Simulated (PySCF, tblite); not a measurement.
**CH₁₀AsOSi₃ radical: geometry, infrared bands and EPR parameters**

Aim: predict the infrared bands and EPR parameters of CH₁₀AsOSi₃ radical (`[SiH3]CO[SiH2][SiH][AsH2]`).

Programs: tblite 0.8.0 and PySCF 2.14.0, with density-fitted response routines of our own. Each step states its level of theory. These are calculated values for one molecule in the gas phase, unless marked as measured. Atoms count from 0, in the outputs and in this text.

## 1. The molecule as given

16 atoms, charge 0, multiplicity 2; geometry from: force field or distance geometry start.

Bonds of the start (Å): Si0–C1 1.86, C1–O2 1.38, O2–Si3 1.70, Si3–Si4 2.25, Si4–As5 2.31, Si0–H6 1.46, Si0–H7 1.50, Si0–H8 1.48, C1–H9 1.13, C1–H10 1.12, Si3–H11 1.46, Si3–H12 1.48, Si4–H13 1.46, As5–H14 1.56, As5–H15 1.55.

## 2. Optimising the geometry with GFN2-xTB

What the job is given:

```
{"job": {"kind": "relax", "xc": "GFN2-xTB", "basis": "xTB"}, "charge": 0, "multiplicity": 2}
Si    -2.461400     0.056200    -0.503900
C     -1.464000     0.600600     0.962900
O     -0.121300     0.587900     0.624000
Si     0.362200    -0.967100     0.129700
Si     2.600400    -0.975000     0.391700
As     3.577500     0.806700    -0.696700
H     -2.587600    -1.394200    -0.630100
H     -3.810200     0.673800    -0.304200
H     -1.884200     0.633900    -1.733000
H     -1.730500     1.681700     1.126400
H     -1.681700    -0.005800     1.876800
H      0.034400    -1.173200    -1.281400
H     -0.257600    -1.979600     1.021600
H      2.991700    -1.081000     1.790800
H      2.735700     2.120500    -0.593100
H      3.689000     0.423500    -2.192900
```

Command:

```bash
OMP_NUM_THREADS=1 python probes_run.py task.json out
```

One launch serves the whole session: the jobs run in the order shown.

Output:

```text
step      E/eV     max force
  0    -511.55427    2.438
  1    -511.81918    1.929
  2    -512.08099    1.393
  3    -512.24821    1.301
  4    -512.45903    0.957
  5    -512.51865    0.711
  6    -512.60062    0.524
  7    -512.62063    0.339
  8    -512.63979    0.269
  9    -512.65189    0.262
 10    -512.66615    0.317
 11    -512.67921    0.270
 12    -512.69303    0.276
 13    -512.70534    0.259
 14    -512.71797    0.368
 15    -512.73030    0.312
 16    -512.73953    0.236
 17    -512.74558    0.174
 18    -512.75063    0.180
 19    -512.75604    0.240
 20    -512.76222    0.213
 21    -512.76809    0.210
 22    -512.77220    0.163
 23    -512.77480    0.133
 24    -512.77699    0.126
 25    -512.77920    0.115
 26    -512.78146    0.099
 27    -512.78373    0.108
 28    -512.78588    0.121
 29    -512.78784    0.108
 30    -512.78972    0.134
 31    -512.79173    0.141
 32    -512.79410    0.132
 33    -512.79652    0.098
 34    -512.79822    0.077
 35    -512.79910    0.081
 36    -512.79987    0.079
 37    -512.80112    0.082
 38    -512.80286    0.113
 39    -512.80468    0.115
 40    -512.80612    0.085
 41    -512.80743    0.096
 42    -512.80916    0.129
 43    -512.81184    0.148
 44    -512.81528    0.166
 45    -512.81860    0.172
 46    -512.82128    0.148
 47    -512.82353    0.155
 48    -512.82593    0.130
 49    -512.82905    0.134
 50    -512.83299    0.175
 51    -512.83743    0.185
 52    -512.84155    0.157
 53    -512.84456    0.125
 54    -512.84658    0.100
 55    -512.84826    0.125
 56    -512.84965    0.164
 57    -512.85252    0.127
 58    -512.85662    0.132
 59    -512.85971    0.170
 60    -512.86181    0.171
 61    -512.86376    0.110
 62    -512.86568    0.100
 63    -512.86645    0.088
 64    -512.86725    0.088
 65    -512.86852    0.098
 66    -512.87048    0.144
 67    -512.87305    0.170
 68    -512.87555    0.143
 69    -512.87730    0.163
 70    -512.87933    0.104
 71    -512.88118    0.089
 72    -512.88319    0.121
 73    -512.88535    0.166
 74    -512.88834    0.184
 75    -512.89202    0.178
 76    -512.89627    0.137
 77    -512.89950    0.108
 78    -512.90105    0.089
 79    -512.90223    0.110
 80    -512.90361    0.159
 81    -512.90586    0.156
 82    -512.91380    0.212
 83    -512.92235    0.266
 84    -512.93055    0.260
 85    -512.92800    0.473
 86    -512.94211    0.198
 87    -512.94721    0.201
 88    -512.96440    0.343
 89    -512.97672    0.311
 90    -512.98765    0.458
 91    -512.99315    0.157
 92    -512.99668    0.104
 93    -512.99684    0.158
 94    -512.99871    0.106
 95    -513.00012    0.103
 96    -513.00187    0.091
 97    -513.00362    0.141
 98    -513.00553    0.150
 99    -513.00775    0.145
100    -513.01034    0.130
101    -513.01259    0.112
102    -513.01437    0.059
103    -513.01535    0.056
104    -513.01593    0.051
105    -513.01643    0.048
106    -513.01713    0.048
107    -513.01806    0.062
108    -513.01903    0.055
109    -513.01986    0.061
110    -513.02065    0.055
111    -513.02147    0.058
112    -513.02231    0.059
113    -513.02320    0.061
114    -513.02404    0.070
115    -513.02497    0.085
116    -513.02621    0.089
117    -513.02748    0.072
118    -513.02848    0.072
119    -513.02922    0.054
120    -513.03008    0.057
121    -513.03093    0.058
122    -513.03176    0.059
123    -513.03251    0.056
124    -513.03308    0.044
125    -513.03357    0.048
126    -513.03403    0.050
127    -513.03448    0.041
128    -513.03496    0.059
129    -513.03551    0.058
130    -513.03619    0.064
131    -513.03696    0.062
132    -513.03768    0.050
133    -513.03818    0.036
134    -513.03844    0.040
135    -513.03860    0.035
136    -513.03872    0.029
137    -513.03884    0.021
138    -513.03893    0.020
139    -513.03902    0.022
140    -513.03911    0.021
141    -513.03921    0.022
142    -513.03932    0.025
143    -513.03948    0.030
144    -513.03970    0.035
145    -513.03995    0.037
146    -513.04014    0.029
147    -513.04026    0.023
148    -513.04035    0.021
149    -513.04045    0.021
150    -513.04057    0.029
151    -513.04070    0.030
152    -513.04085    0.028
153    -513.04103    0.027
154    -513.04126    0.034
155    -513.04153    0.040
156    -513.04179    0.036
157    -513.04200    0.025
158    -513.04218    0.026
159    -513.04234    0.027
160    -513.04251    0.039
161    -513.04271    0.046
162    -513.04296    0.048
163    -513.04328    0.056
164    -513.04355    0.039
165    -513.04366    0.020
166    -513.04371    0.015
167    -513.04373    0.014
168    -513.04376    0.013
169    -513.04379    0.012
170    -513.04382    0.013
171    -513.04385    0.014
172    -513.04389    0.018
173    -513.04393    0.016
174    -513.04399    0.015
175    -513.04404    0.017
176    -513.04408    0.017
177    -513.04411    0.013
178    -513.04414    0.012
179    -513.04417    0.012
180    -513.04422    0.015
181    -513.04427    0.019
182    -513.04433    0.021
183    -513.04441    0.020
184    -513.04451    0.024
185    -513.04465    0.032
186    -513.04485    0.032
187    -513.04514    0.039
188    -513.04555    0.052
189    -513.04605    0.057
190    -513.04659    0.051
191    -513.04715    0.046
192    -513.04760    0.061
193    -513.04804    0.056
194    -513.04857    0.047
195    -513.04936    0.059
196    -513.04976    0.050
197    -513.05019    0.047
198    -513.05055    0.042
199    -513.05093    0.041
200    -513.05127    0.044
201    -513.05148    0.060
202    -513.05144    0.056
203    -513.05193    0.036
204    -513.05212    0.027
205    -513.05251    0.031
206    -513.05260    0.033
207    -513.05281    0.031
208    -513.05299    0.026
209    -513.05322    0.035
210    -513.05343    0.033
211    -513.05366    0.040
212    -513.05387    0.036
213    -513.05405    0.033
214    -513.05419    0.030
215    -513.05433    0.022
216    -513.05445    0.019
217    -513.05452    0.014
218    -513.05457    0.017
219    -513.05462    0.016
220    -513.05466    0.017
221    -513.05469    0.011
222    -513.05471    0.014
223    -513.05473    0.009
```

The steps of the relaxation: (not every step is listed)

| step | energy from step 0 (eV) | largest force (eV/Å) |
| --- | --- | --- |
| 0 | 0.0000 | 2.4382 |
| 1 | -0.2649 | 1.9291 |
| 2 | -0.5267 | 1.3934 |
| 3 | -0.6939 | 1.3011 |
| 4 | -0.9048 | 0.9570 |
| 5 | -0.9644 | 0.7105 |
| 6 | -1.0464 | 0.5236 |
| 7 | -1.0664 | 0.3386 |
| 8 | -1.0855 | 0.2694 |
| 29 | -1.2336 | 0.1081 |
| 50 | -1.2787 | 0.1749 |
| 71 | -1.3269 | 0.0885 |
| 92 | -1.4424 | 0.1041 |
| 113 | -1.4689 | 0.0610 |
| 134 | -1.4842 | 0.0403 |
| 155 | -1.4873 | 0.0398 |
| 176 | -1.4898 | 0.0165 |
| 197 | -1.4959 | 0.0466 |
| 218 | -1.5003 | 0.0173 |
| 219 | -1.5004 | 0.0162 |
| 220 | -1.5004 | 0.0175 |
| 221 | -1.5004 | 0.0110 |
| 222 | -1.5004 | 0.0136 |
| 223 | -1.5005 | 0.0092 |

Close pairs (by a distance rule), those that changed most:

| bond | before (Å) | after (Å) | change (Å) |
| --- | --- | --- | --- |
| As5–H14 | 1.564 | 1.499 | -0.065 |
| O2–Si3 | 1.702 | 1.642 | -0.060 |
| Si3–Si4 | 2.253 | 2.306 | +0.052 |
| Si0–C1 | 1.855 | 1.907 | +0.051 |
| Si4–As5 | 2.305 | 2.348 | +0.043 |
| As5–H15 | 1.549 | 1.510 | -0.038 |
| Si4–H13 | 1.457 | 1.493 | +0.037 |
| Si0–H7 | 1.497 | 1.464 | -0.033 |

The next job starts from the end point, and lists it.

## 3. Vibrational analysis with GFN2-xTB

What the job is given:

```
{"job": {"kind": "ir", "xc": "GFN2-xTB", "basis": "xTB"}, "charge": 0, "multiplicity": 2}
Si    -2.226260     0.682623    -0.857341
C     -1.360550     0.392150     0.816486
O     -0.045538    -0.068070     0.588677
Si     0.519174    -1.589448     0.837125
Si     2.509580    -0.968655    -0.147036
As     2.373245     1.357701    -0.435289
H     -2.291008    -0.593584    -1.572578
H     -3.572089     1.187459    -0.580615
H     -1.440221     1.650295    -1.622962
H     -1.284347     1.323214     1.388227
H     -1.907232    -0.323011     1.438092
H     -0.319338    -2.548375     0.092119
H      0.266060    -1.921833     2.252608
H      3.650210    -1.249632     0.774989
H      1.526151     1.224676    -1.665103
H      3.594564     1.453435    -1.318809
```

Output:

```text
mode    cm-1     km/mol
  1      14.4      0.08
  2      50.1      0.15
  3      64.8      0.12
  4      82.5      0.30
  5     109.1      0.03
  6     153.2      0.70
  7     173.0      0.70
  8     234.0      1.83
  9     267.7      3.07
 10     340.5      2.33
 11     350.6     38.38
 12     395.7      4.54
 13     468.7      9.64
 14     500.8     18.67
 15     541.2     29.67
 16     548.2    187.75
 17     592.7     53.36
 18     622.5     21.45
 19     674.3    298.67
 20     697.6    152.17
 21     726.5     85.74
 22     743.0      2.53
 23     757.9    182.27
 24     783.5    363.42
 25     784.4    189.30
 26     799.8     33.65
 27     861.1    347.15
 28    1013.0    152.93
 29    1082.5    109.35
 30    1215.4     20.80
 31    1279.6      4.53
 32    1474.1      0.37
 33    1856.2    766.95
 34    1918.0    505.50
 35    1983.5    565.72
 36    2087.1    456.33
 37    2135.8    203.09
 38    2262.8    263.02
 39    2267.1    248.54
 40    2272.0    317.83
 41    2904.1     42.96
 42    2923.5     46.88
```

The strongest bands and the atoms that carry them (share of the mass-weighted mode):

| cm⁻¹ | km/mol | atoms |
| --- | --- | --- |
| 674 | 298.7 | H14 40 %, H11 14 %, Si3 13 %, H12 11 % |
| 784 | 363.4 | H6 27 %, H7 26 %, H8 22 %, Si0 17 % |
| 861 | 347.1 | H12 47 %, H11 47 % |
| 1856 | 767.0 | H15 98 % |
| 1918 | 505.5 | H14 97 % |
| 1984 | 565.7 | H13 96 % |
| 2087 | 456.3 | H12 51 %, H11 45 % |
| 2272 | 317.8 | H8 80 %, H7 13 % |

## 4. g tensor and hyperfine couplings: B3LYP/def2-TZVP-core+pcH-1

Settings changed since step 3:

```diff
@@ -1,2 +1,2 @@
-{"job": {"kind": "ir", "xc": "GFN2-xTB", "basis": "xTB"}, "charge": 0, "multiplicity": 2}
+{"job": {"kind": "epr", "basis": "pcH-1"}, "charge": 0, "multiplicity": 2}
 Si    -2.226260     0.682623    -0.857341
```

Method: UKS B3LYP, def2-TZVP-core on As, pcH-1 on C H O Si, non-relativistic, mean-field spin-orbit, GIAO.

Output:

```text
UKS, coarse grid
  cycle   1  E = -3223.64484961  |g| = 1.44e+00
  cycle   2  E = -3223.25895730  |g| = 1.23e+00
  cycle   3  E = -3223.57244702  |g| = 7.60e-01
  cycle   4  E = -3223.77230856  |g| = 1.16e-01
  cycle   5  E = -3223.77365953  |g| = 5.34e-02
  cycle   6  E = -3223.77433348  |g| = 8.56e-03
  cycle   7  E = -3223.77436632  |g| = 3.09e-03
  cycle   8  E = -3223.77437289  |g| = 7.89e-04
UKS, final grid
  cycle   1  E = -3223.77442157  |g| = 8.28e-04
  cycle   2  E = -3223.77442120  |g| = 1.22e-03
  cycle   3  E = -3223.77442195  |g| = 1.75e-04
  cycle   4  E = -3223.77442196  |g| = 3.51e-05
  cycle   5  E = -3223.77442196  |g| = 1.68e-05
E = -3223.77442196 Eh   <S^2> = 0.7528 (exact 0.7500)
g shifts (ppm)      1          2          3
  rmc          -142       -142       -142
  gc             13         38         51
  oz_so       -3895       2542      13758
  total       -4024       2439      13667
hyperfine (MHz)  atom isotope    a_iso     a_fc   dipolar eigenvalues
    0  29Si      -0.71      -0.71     -0.37      0.11      0.26
    1   13C       4.82       4.82     -0.71     -0.65      1.36
    2   17O     -17.14     -17.12     -2.63      1.14      1.49
    3  29Si     -56.34     -56.43    -10.77      4.71      6.07
    4  29Si    -403.22    -403.21   -158.56     78.16     80.40
    5  75As      -8.88      -4.88    -46.29    -39.40     85.69
    6    1H      -0.07      -0.07     -0.56     -0.46      1.03
    7    1H       0.74       0.74     -0.30     -0.26      0.55
    8    1H      -0.04      -0.04     -0.56     -0.50      1.07
    9    1H      -0.37      -0.37     -0.86     -0.54      1.40
   10    1H      -0.41      -0.41     -0.92     -0.51      1.42
   11    1H      -2.05      -2.06     -1.99     -1.27      3.26
   12    1H      38.87      38.87     -1.78     -0.95      2.73
   13    1H      11.49      11.40     -8.84      1.35      7.50
   14    1H      30.30      30.28     -2.83     -1.15      3.98
   15    1H      16.32      16.30     -2.86     -0.83      3.69
```

It took 5.6 min on 1 thread of Arm Neoverse V1, shared host; peak memory 1.6 GiB.

Principal g values 1.99830, 2.00476, 2.01599; g(iso) = 2.00635, against 2.00232 for a free electron.

Hyperfine couplings; where a row names several nuclei, a(iso) is their mean (it holds for fast rotation or exchange) and the dipolar term the largest among them:

| nuclei | isotope | a(iso) (MHz) | a(iso) (G, at g = 2.0023) | largest dipolar term (MHz) |
| --- | --- | --- | --- | --- |
| Si4 | 29Si | -403.2 | -143.9 | -158.6 |
| Si3 | 29Si | -56.3 | -20.1 | -10.8 |
| H14, H15 | 1H | 23.3 | 8.3 | 4.0 |
| H11, H12 | 1H | 18.4 | 6.6 | 3.3 |
| O2 | 17O | -17.1 | -6.1 | -2.6 |
| H13 | 1H | 11.5 | 4.1 | -8.8 |
| As5 | 75As | -8.9 | -3.2 | 85.7 |
| C1 | 13C | 4.8 | 1.7 | 1.4 |
| Si0 | 29Si | -0.7 | -0.3 | -0.4 |
| H9, H10 | 1H | -0.4 | -0.1 | 1.4 |
| H6, H7, H8 | 1H | 0.2 | 0.1 | 1.1 |

Mulliken spin populations:

Si0 0.00; C1 0.00; O2 0.00; Si3 0.02; Si4 0.88; As5 0.08; H6 0.00; H7 0.00; H8 0.00; H9 0.00; H10 0.00; H11 0.00; H12 0.02; H13 -0.01; H14 0.01; H15 0.00

In first order the couplings over 0.8 MHz of 1H, 75As give 72 distinct lines over 43.4 G, if the averaged nuclei exchange fast; the same motion can average rows kept apart here too.

The fields below are evaluated on a grid from the run's orbitals.

ELF in a plane through or near 5 of the atoms.

Ten even steps from ' ' (0.00) to '@' (1.00):
```
                                                        
                                                        
                        ....                            
                    ..==++==..                          
                    ::**%%**::                          
        ..::      ::--======::..                        
      ++%%@@**::::##++::##::::..    ..                  
    --%%@@@@@@##==%%%%::##::--    ....                  
    ::%%@@@@@@::--..@@++::****::..::..                  
      ::**%%++::%%--==..::####::::++==::::==**++::      
        ..::==::..::==  ..**++..::==    ==@@@@@@**..    
            --**%%%%==    ..    ::  ####--@@@@@@@@::    
          ..--------**##++    ::%%##....**@@@@@@%%..    
        ++@@@@%%==++@@@@@@==  %%@@@@@@##--==####--      
      ..%%@@@@@@====@@@@@@==  ##@@@@@@%%..              
        ++@@@@%%::..##@@%%..  --@@@@@@**                
          ::==..    ......      ::++--                  
                                                        
                                                        
                                                        
```
The map spans 12.8 Å across and 10.9 Å up, centred on the molecule. Atoms in the plane (x, y in Å): Si0 (2.3, -0.8), Si3 (-0.7, 1.7), Si4 (-2.6, 0.4), H8 (1.7, -2.1), H14 (-1.3, -2.2).

log10 of the density (e/Å³) in the same plane.

Ten even steps from ' ' (-4.0) to '@' (2.5):
```
                                                        
                      ......                            
                  ....::::::::....                      
              ....::::--------::....                    
        ......::::----========--::....                  
    ....::::--------==++++++==----::::....              
    ::::--==========++**%%**++==------::....            
  ..::--==++++++++++++**%%**++======----::::....        
  ..::--==++****##**++++++++++++========----::::..      
  ..::--====++**%%**++==++++++++++++++++====----::..    
    ..::--==++++**++++====++++==++++**++++++==--::::    
    ..::::--==++++++++============++@@%%++**++==--::    
    ..::::--==++++++++++==----==++++****++++====--::    
    ..::--==++++++++****++==--==++**++++====----::..    
    ..::--==++++==++++++==----==++++++==----::::..      
      ..::--============----::----==----::::..          
      ....::::::::::::::::....::::::::::....            
          ................      ......                  
                                                        
                                                        
```
The map spans 12.8 Å across and 10.9 Å up, centred on the molecule. Atoms in the plane (x, y in Å): Si0 (2.3, -0.8), Si3 (-0.7, 1.7), Si4 (-2.6, 0.4), H8 (1.7, -2.1), H14 (-1.3, -2.2).

On the surface of density 0.002 e/bohr³ the electrostatic potential runs from -0.47 V near O2 to 1.23 V near Si3.

The spin density lies nearest to Si4 65 %; As5 12 %; H13 9 %.

## 5. Summary of results

```
                                                                  quantity                    value
                                 strongest single infrared mode (GFN2-xTB)    1856 cm⁻¹, 767 km/mol
                                              zero-point energy (GFN2-xTB)            58.6 kcal/mol
                                                            g(iso) (B3LYP)                  2.00635
                                                                      ⟨S²⟩       0.753 (exact 0.75)
                                        largest a(iso) (averaged by class)  29Si on Si4, -403.2 MHz
potential on the surface of density 0.002 e/bohr³, 1st and 99th percentile       -0.47 V and 1.23 V
```

What this shows: The optimisation took 223 steps and gained 1.500 eV; among the close pairs (by a distance rule), As5–H14 changed most, from 1.564 to 1.499 Å. No mode is imaginary among the 42: a minimum at this level. The strongest single mode, at 1856 cm⁻¹, moves mainly H15. Unscaled tight-binding wavenumbers are off by several per cent, some by more. Its intensities can rank the bands wrongly. Most of the unpaired spin sits on Si4 (0.88 e). The isotropic g lies 4.0 ppt above the free-electron value. The hyperfine terms hold no scalar relativity, which the heavier nuclei need.
